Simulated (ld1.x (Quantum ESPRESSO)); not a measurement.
# Ca: variants of one PAW potential

Aim: generate and test one potential in full, then change one design choice at a time and see what happens to hardness, ghosts and transferability.

Method: ld1.x (Quantum ESPRESSO) 7.5, PBE, scalar-relativistic.

1 further run of the same task is left out (it didn't finish).

**1. The atom and the settings**

Typed settings, in words:

```json
{
 "element": "calcium (Ca, Z = 20)",
 "type": "PAW",
 "frozen core": "[Ne]",
 "valence charge": "10",
 "reference configuration": "3s2 3p6 3d0.5 4s1.5 4p0",
 "partial waves": "3s (bound): rcut 2.20, rcutus 2.35 bohr; 4s (bound): rcut 2.20, rcutus 2.35 bohr; 3p (bound): rcut 2.25, rcutus 2.40 bohr; 4p (bound, empty): rcut 2.25, rcutus 2.40 bohr; 3d (bound): rcut 2.75, rcutus 3.55 bohr; 3d channel at 3.05 Ry: rcut 2.75, rcutus 3.55 bohr; 4f channel at 0.05 Ry: rcut 2.30, rcutus 2.80 bohr",
 "local potential": "all-electron potential smoothed inside 1.90 bohr (lloc = -1)",
 "core correction": "a·sin(br)/r model core, default radius (core density twice the valence density)",
 "augmentation charge": "BESSEL, radius 2.05 bohr"
}
```

The nodes and maxima of the atom's own shells, from an earlier all-electron run, set the scale for the radii.

All-electron outer shells of the reference configuration (PBE, scalar-relativistic, ld1.x):

| shell | level (eV) | outermost node (bohr) | outermost maximum (bohr) |
| --- | --- | --- | --- |
| 2s | -412.68 | 0.10 | 0.30 |
| 2p | -333.07 | – | 0.25 |
| 3s | -45.60 | 0.45 | 0.99 |
| 3p | -26.61 | 0.42 | 1.06 |
| 4s | -3.44 | 1.44 | 3.51 |
| 4p | -1.25 | 1.65 | 4.61 |
| 3d | -1.10 | – | 1.32 |

**2. The first potential**

Ca.in reads:

```
 &input
   title='Ca', zed=20., rel=1, dft='PBE', iswitch=3,
   config='[Ar] 3d0.5 4s1.5 4p0 4f-2',
   nld=4, rlderiv=3.85, eminld=-5.0, emaxld=5.0, deld=0.02
 /
 &inputp
   pseudotype=3, lpaw=.true., tm=.true., lloc=-1, rcloc=1.90,
   nlcc=.true.,
   which_augfun='BESSEL', rmatch_augfun=2.05,
   file_pseudopw='Ca.UPF', file_wfcaegen='ae.wfc', file_wfcncgen='nc.wfc', file_beta='beta', file_chi='chi', file_wfcusgen='us.wfc'
 /
7
3S  1  0   2.00   0.00  2.20  2.35  0.0
4S  2  0   1.50   0.00  2.20  2.35  0.0
3P  2  1   6.00   0.00  2.25  2.40  0.0
4P  3  1   0.00   0.00  2.25  2.40  0.0
3D  3  2   0.50   0.00  2.75  3.55  0.0
3D  3  2   0.00   3.05  2.75  3.55  0.0
4F  4  3  -2.00   0.05  2.30  2.80  0.0
 &test
   configts(1)='3s2 3p6 3d0.5 4s1.5 4p0'
 /
```

The run is started by

```console
ld1.x < Ca.in > Ca.out
```

What the program wrote to Ca.out (without the banner and most projector matrices):

```text
     Program LD1 v.7.5

     !!!!!!!!!!!!!!!!!!! WARNING !!!!!!!!!!!!!!!!!!!!!!!
     Message from routine ld1_readin:
     US requires at least two energies per channel 4F
     !!!!!!!!!!!!!!!!!!!!!!!!!!!!!!!!!!!!!!!!!!!!!!!!!!!
     --------------------------- All-electron run ----------------------------

     Ca
     scalar relativistic calculation

     atomic number is 20.00
     dft =PBE   lsd =0 sic =0 latt =0  beta=0.20 tr2=1.0E-14
     Exchange-correlation= PBE
                           (   1   4   3   4   0   0   0)
     mesh =1169 r(mesh) =  99.90979 a.u. xmin = -7.00 dx = 0.01250
     1 Ry =  13.60569312 eV, c = 137.03599908

     n l     nl                  e(Ry)          e(Ha)          e(eV)
     1 0     1S 1( 2.00)      -290.1741      -145.0870     -3948.0194
     2 0     2S 1( 2.00)       -30.3312       -15.1656      -412.6771
     2 1     2P 1( 6.00)       -24.4804       -12.2402      -333.0731
     3 0     3S 1( 2.00)        -3.3514        -1.6757       -45.5977
     3 1     3P 1( 6.00)        -1.9556        -0.9778       -26.6068
     3 2     3D 1( 0.50)        -0.0812        -0.0406        -1.1053
     4 0     4S 1( 1.50)        -0.2527        -0.1263        -3.4377
     4 1     4P 1( 0.00)        -0.0918        -0.0459        -1.2484

     final scf error:  4.2E-15 reached in  24 iterations

     Etot =   -1360.574926 Ry,    -680.287463 Ha,  -18511.564910 eV

     Ekin =    1369.808860 Ry,     684.904430 Ha,   18637.198985 eV
     Encl =   -3233.335586 Ry,   -1616.667793 Ha,  -43991.771751 eV
     Eh   =     575.023440 Ry,     287.511720 Ha,    7823.592457 eV
     Exc  =     -72.071639 Ry,     -36.035819 Ha,    -980.584600 eV

     normalization and overlap integrals

     s(1S/1S) =  1.000000  <r> =   0.0768  <r2> =    0.0079  r(max) =   0.0500
     s(2S/2S) =  1.000000  <r> =   0.3643  <r2> =    0.1572  r(max) =   0.2987
     s(2P/2P) =  1.000000  <r> =   0.3277  <r2> =    0.1329  r(max) =   0.2477
     s(3S/3S) =  1.000000  <r> =   1.1608  <r2> =    1.5566  r(max) =   0.9918
     s(3P/3P) =  1.000000  <r> =   1.2810  <r2> =    1.9406  r(max) =   1.0558
     s(3D/3D) =  1.000000  <r> =   2.8655  <r2> =   12.0837  r(max) =   1.3222
     s(4S/4S) =  1.000000  <r> =   4.1660  <r2> =   19.9807  r(max) =   3.5053
     s(4P/4P) =  1.000000  <r> =   5.7308  <r2> =   38.3945  r(max) =   4.6148

     ------------------------ End of All-electron run ------------------------

     --------------------- Generating PAW atomic setup --------------------

      Generating local potential from pseudized AE potential:
      Matching radius rcloc =   1.9000

      Local pseudo, rcloc= 1.924 Estimated cut-off energy=     6.67 Ry

      Computing core charge for nlcc:

       r > 0.61 : true rho core
       r < 0.61 : rho core = a sin(br)/r    a=  14.85  b=   4.40

      Integrated core pseudo-charge :   2.67
      Wfc-us  3S rcutus= 2.350  Estimated cut-off energy=    10.24 Ry
      Wfc-us  4S rcutus= 2.350  Estimated cut-off energy=    21.18 Ry
      Wfc-us  3P rcutus= 2.409  Estimated cut-off energy=    14.78 Ry
      Wfc-us  4P rcutus= 2.409  Estimated cut-off energy=    28.06 Ry
      Wfc-us  3D rcutus= 3.594  Estimated cut-off energy=     8.83 Ry
      Wfc-us  3D rcutus= 3.594  Estimated cut-off energy=    15.12 Ry
      Wfc-us  4F rcutus= 2.799  Estimated cut-off energy=    17.70 Ry

     Required augmentation: BESSEL   radius:    2.050000
     Suggested rho cutoff for augmentation:  35.96 Ry

     Estimated PAW energy = -133.307176 Ryd

     The PAW screened D coefficients
    -0.32905     1.52975     0.00000     0.00000     0.00000     0.00000
     0.00000
     1.52975     0.97967     0.00000     0.00000     0.00000     0.00000
     0.00000
     0.00000     0.00000    -1.34302     0.10871     0.00000     0.00000
     0.00000
     0.00000     0.00000     0.10871    -0.12419     0.00000     0.00000
     0.00000
     0.00000     0.00000     0.00000     0.00000    -0.16319     0.10775
     0.00000
     0.00000     0.00000     0.00000     0.00000     0.10775     0.40200
     0.00000
     0.00000     0.00000     0.00000     0.00000     0.00000     0.00000
    -0.00289

     The PAW descreened D coefficients (US)
     0.97580     0.25138     0.00000     0.00000     0.00000     0.00000
     0.00000
     0.25138    -0.26661     0.00000     0.00000     0.00000     0.00000
     0.00000
     0.00000     0.00000     1.17108    -0.44612     0.00000     0.00000
     0.00000
     0.00000     0.00000    -0.44612    -0.73933     0.00000     0.00000
     0.00000
     0.00000     0.00000     0.00000     0.00000     2.55092     0.68769
     0.00000
     0.00000     0.00000     0.00000     0.00000     0.68769     0.31147
     0.00000
     0.00000     0.00000     0.00000     0.00000     0.00000     0.00000
    -0.02784

     ------------------- End of pseudopotential generation -------------------

     [... the all-electron block is printed once more ...]


     Computing logarithmic derivative in   3.84986
     Computing logarithmic derivative in   3.84986
     Computing the partial wave expansion
     R is outside the sphere for l=    0 j= 0.00
     R is outside the sphere for l=    0 j= 0.00
     R is outside the sphere for l=    1 j= 0.00
     R is outside the sphere for l=    1 j= 0.00
     R is outside the sphere for l=    2 j= 0.00
     R is outside the sphere for l=    2 j= 0.00
     R is outside the sphere for l=    3 j= 0.00

     ---------------------- Testing the pseudopotential ----------------------

     Ca
     scalar relativistic calculation

     atomic number is 20.00   valence charge is 10.00
     dft = SLA  PW   PBX  PBC   lsd =0 sic =0 latt =0  beta=0.20 tr2=1.0E-14
     mesh =1169 r(mesh) =  99.90979 xmin = -7.00 dx = 0.01250

     n l     nl             e AE (Ry)        e PS (Ry)    De AE-PS (Ry)
     1 0     3S   1( 2.00)       -3.35137       -3.35136       -0.00001
     2 1     3P   1( 6.00)       -1.95556       -1.95555       -0.00001
     3 2     3D   1( 0.50)       -0.08124       -0.08123       -0.00000
     2 0     4S   1( 1.50)       -0.25267       -0.25267        0.00000
     3 1     4P   1( 0.00)       -0.09176       -0.09176        0.00000

     eps = 5.4E-16  iter = 10

     Etot =   -1360.574926 Ry,    -680.287463 Ha,  -18511.564910 eV
     Etotps =  -133.307163 Ry,     -66.653581 Ha,   -1813.736347 eV

     Ekin =      89.082831 Ry,      44.541416 Ha,    1212.033664 eV
     Encl =    -208.033188 Ry,    -104.016594 Ha,   -2830.435710 eV
     Ehrt =      57.714872 Ry,      28.857436 Ha,     785.250837 eV
     Ecxc =     -72.071678 Ry,     -36.035839 Ha,    -980.585137 eV
     (Ecc =      -5.668145 Ry,      -2.834073 Ha,     -77.119046 eV)

     ---------------------- End of pseudopotential test ----------------------
```

Wall time 1.5 s (1 thread, shared host). (Generation and the later configuration tests together.)

All-electron and pseudo partial waves u(r) = r·R(r), from the program's wave files:

```
r (bohr)    4p AE    4p PS
   0.178   0.0920  -0.0374
   0.355   0.0336  -0.1362
   0.533  -0.0704  -0.2635
   0.710  -0.1406  -0.3758
   0.888  -0.1658  -0.4382
   1.065  -0.1542  -0.4319
   1.243  -0.1187  -0.3609
   1.420  -0.0702  -0.2482
   1.598  -0.0157  -0.1222
   1.775   0.0395  -0.0096
   1.953   0.0934   0.0783
   2.130   0.1439   0.1417
   2.308   0.1906   0.1906
   2.485   0.2328   0.2328
   2.662   0.2708   0.2708
   2.840   0.3049   0.3049
   3.018   0.3350   0.3350
   3.195   0.3612   0.3612
   3.373   0.3839   0.3839
   3.550   0.4027   0.4027
   3.728   0.4181   0.4181
   3.905   0.4301   0.4301
   4.083   0.4390   0.4390
   4.260   0.4449   0.4449
   4.438   0.4482   0.4482
   4.615   0.4491   0.4491
```

**3. Transferability test**

Ca.test.in reads:

```
 &input
   title='Ca', zed=20., rel=1, dft='PBE', iswitch=2,
   config='[Ar] 3d0.5 4s1.5 4p0 4f-2'
 /
 &test
   file_pseudo='Ca.UPF', nconf=8,
   configts(1)='3s2 3p6 3d0.5 4s1.5 4p0',
   configts(2)='3s2 3p6 3d0 4s2 4p0',
   configts(3)='3s2 3p6 3d0 4s1 4p0',
   configts(4)='3s2 3p6 3d0 4s0 4p0',
   configts(5)='3s2 3p6 3d1 4s0 4p0',
   configts(6)='3s2 3p6 3d1 4s1 4p0',
   configts(7)='3s2 3p6 3d0 4s0 4p1',
   configts(8)='3s2 3p5 3d0 4s2 4p0'
 /
```

The run is started by

```console
ld1.x < Ca.test.in > Ca.test.out
```

Ca.test.out, the pseudopotential blocks, each with the warnings that came before it:

```text
     ---------------------- Testing the pseudopotential ----------------------

     Ca
     scalar relativistic calculation

     atomic number is 20.00   valence charge is 10.00
     dft =SLA  PW   PBX  PBC   lsd =0 sic =0 latt =0  beta=0.20 tr2=1.0E-14
     mesh =1169 r(mesh) =  99.90979 xmin = -7.00 dx = 0.01250

     n l     nl             e AE (Ry)        e PS (Ry)    De AE-PS (Ry)
     1 0     3S   1( 2.00)       -3.35137       -3.35136       -0.00001
     2 1     3P   1( 6.00)       -1.95556       -1.95555       -0.00001
     3 2     3D   1( 0.50)       -0.08124       -0.08123       -0.00000
     2 0     4S   1( 1.50)       -0.25267       -0.25267        0.00000
     3 1     4P   1( 0.00)       -0.09176       -0.09176        0.00000

     eps = 5.4E-16  iter = 10

     Etot =   -1360.574926 Ry,    -680.287463 Ha,  -18511.564910 eV
     Etotps =  -133.307163 Ry,     -66.653581 Ha,   -1813.736347 eV

     Ekin =      89.082831 Ry,      44.541416 Ha,    1212.033664 eV
     Encl =    -208.033188 Ry,    -104.016594 Ha,   -2830.435710 eV
     Ehrt =      57.714872 Ry,      28.857436 Ha,     785.250837 eV
     Ecxc =     -72.071678 Ry,     -36.035839 Ha,    -980.585137 eV
     (Ecc =      -5.668145 Ry,      -2.834073 Ha,     -77.119046 eV)

     ---------------------- End of pseudopotential test ----------------------

     ---------------------- Testing the pseudopotential ----------------------

     Ca
     [...]
     n l     nl             e AE (Ry)        e PS (Ry)    De AE-PS (Ry)
     1 0     3S   1( 2.00)       -3.46117       -3.45652       -0.00466
     2 1     3P   1( 6.00)       -2.05856       -2.05330       -0.00526  !
     3 2     3D   1( 0.00)       -0.14307       -0.14076       -0.00231
     2 0     4S   1( 2.00)       -0.27681       -0.27718        0.00037
     3 1     4P   1( 0.00)       -0.10309       -0.10253       -0.00056

     eps = 6.3E-15  iter = 17

     Etot =   -1360.652303 Ry,    -680.326152 Ha,  -18512.617684 eV
     Etotps =  -133.385044 Ry,     -66.692522 Ha,   -1814.795982 eV
     dEtot_ae =      -0.077378 Ry
     dEtot_ps =      -0.077882 Ry,   Delta E=       0.000504 Ry

     [...]
     ---------------------- End of pseudopotential test ----------------------

     ---------------------- Testing the pseudopotential ----------------------

     Ca
     [...]
     n l     nl             e AE (Ry)        e PS (Ry)    De AE-PS (Ry)
     1 0     3S   1( 2.00)       -3.96840       -3.96853        0.00013
     2 1     3P   1( 6.00)       -2.56374       -2.56364       -0.00011
     3 2     3D   1( 0.00)       -0.61281       -0.61004       -0.00277
     2 0     4S   1( 1.00)       -0.65894       -0.65916        0.00022
     3 1     4P   1( 0.00)       -0.43600       -0.43928        0.00328

     eps = 3.9E-15  iter = 16

     Etot =   -1360.188587 Ry,    -680.094293 Ha,  -18506.308498 eV
     Etotps =  -132.920868 Ry,     -66.460434 Ha,   -1808.480536 eV
     dEtot_ae =       0.386339 Ry
     dEtot_ps =       0.386295 Ry,   Delta E=       0.000044 Ry

     [...]
     ---------------------- End of pseudopotential test ----------------------

     ---------------------- Testing the pseudopotential ----------------------

     Ca
     [...]
     n l     nl             e AE (Ry)        e PS (Ry)    De AE-PS (Ry)
     1 0     3S   1( 2.00)       -4.57425       -4.57726        0.00300
     2 1     3P   1( 6.00)       -3.16483       -3.16946        0.00463
     3 2     3D   1( 0.00)       -1.17112       -1.16242       -0.00870  !
     2 0     4S   1( 0.00)       -1.06864       -1.06351       -0.00513  !
     3 1     4P   1( 0.00)       -0.78384       -0.83233        0.04850  !

     eps = 3.6E-15  iter = 14

     Etot =   -1359.319767 Ry,    -679.659883 Ha,  -18494.487606 eV
     Etotps =  -132.053558 Ry,     -66.026779 Ha,   -1796.680181 eV
     dEtot_ae =       1.255159 Ry
     dEtot_ps =       1.253605 Ry,   Delta E=       0.001554 Ry

     [...]
     ---------------------- End of pseudopotential test ----------------------

     BEWARE! Errors in PS-KS equations
     Warning: n=1, l=0 expected 0 nodes, found 1
     Warning: n=2, l=0 expected 1 nodes, found 2
     Warning: n=2, l=1 expected 0 nodes, found 1
     ---------------------- Testing the pseudopotential ----------------------

     Ca
     [...]
     n l     nl             e AE (Ry)        e PS (Ry)    De AE-PS (Ry)
     1 0     3S   1( 2.00)       -3.68047       -3.68047        0.00000
     2 1     3P   1( 6.00)       -2.29163       -2.29163        0.00000
     3 2     3D   1( 1.00)       -0.41801       -0.45241        0.03441  !
     2 0     4S   1( 0.00)       -0.56393       -0.56393        0.00000
     3 1     4P   1( 0.00)       -0.36433       -0.36872        0.00440

     eps = 2.2E-28  iter =  6

     Etot =   -1360.087209 Ry,    -680.043605 Ha,  -18504.929187 eV
     Etotps =   -80.999983 Ry,     -40.499991 Ha,   -1102.060905 eV
     dEtot_ae =       0.487717 Ry
     dEtot_ps =      52.307180 Ry,   Delta E=     -51.819464 Ry

     [...]
     ---------------------- End of pseudopotential test ----------------------
```

4 tests gave no usable energy difference (3s2 3p6 3d1 4s0 4p0; 3s2 3p6 3d1 4s1 4p0; 3s2 3p6 3d0 4s0 4p1; 3s2 3p5 3d0 4s2 4p0); the test run stopped with "negative rho".

Excitation and ionisation energies from 3s2 3p6 3d0.5 4s1.5 4p0, with the error of the potential.

| valence configuration | charge | ΔE all-electron (eV) | error AE − PS (meV) |
| --- | --- | --- | --- |
| 3s2 3p6 3d0 4s2 4p0 | 0 | -1.053 | +6.9 |
| 3s2 3p6 3d0 4s1 4p0 | +1 | 5.256 | +0.6 |
| 3s2 3p6 3d0 4s0 4p0 | +2 | 17.077 | +21 |

**4. Scattering by logarithmic derivatives**

Taken from the files of the generation run. The phase is arctan(r·u′/u) with u = r·R, unwrapped, with energies in Ry. A pole is an energy at which the radial function vanishes at the test radius. The pseudo phase is shifted by a multiple of π to meet the all-electron one at the reference energy. Levels narrower than the energy grid can be missing from the poles. Left out: s, p, f, where the overlap operator is not positive , so their phases aren't trusted. The last column is the largest difference on the grid between −1 and +1 Ry.

```tsv
channel	radius (bohr)	reference (Ry)	poles AE	poles PS	window around the reference with phases within 0.05 rad (Ry)	largest difference near zero (rad)
d	3.85	-0.08	0.07, 2.11	0.09, 2.25	below 0.1	1.272
```

Phases (rad) along the scan:

```
E (Ry)    d AE    d PS
 -5.00   1.454   1.455
 -4.48   1.448   1.449
 -3.96   1.440   1.441
 -3.44   1.431   1.432
 -2.92   1.419   1.421
 -2.40   1.403   1.406
 -1.88   1.381   1.385
 -1.36   1.347   1.355
 -0.84   1.284   1.297
 -0.32   1.037   1.067
  0.20  -1.747  -1.688
  0.72  -2.465  -2.023
  1.24  -4.337  -3.639
  1.76  -4.632  -4.543
  2.28  -4.745  -4.721
  2.80  -4.848  -4.845
  3.32  -5.087  -5.073
  3.84  -7.018  -6.473
  4.36  -7.657  -7.521
  4.88  -7.773  -7.693
```

**5. Cutoff and ghost test in a Bessel basis**

This step uses the generator's waves and projectors in a separate script. Basis: spherical Bessel functions vanishing at 20 bohr, q² up to the cutoff; potential fixed at the reference.

No cutoffs are read. The overlap operator is not positive in s, p, f (lowest eigenvalue -0.505), so the test is not defined there. The ghost test is not conclusive.

[end of part 1 of 2]
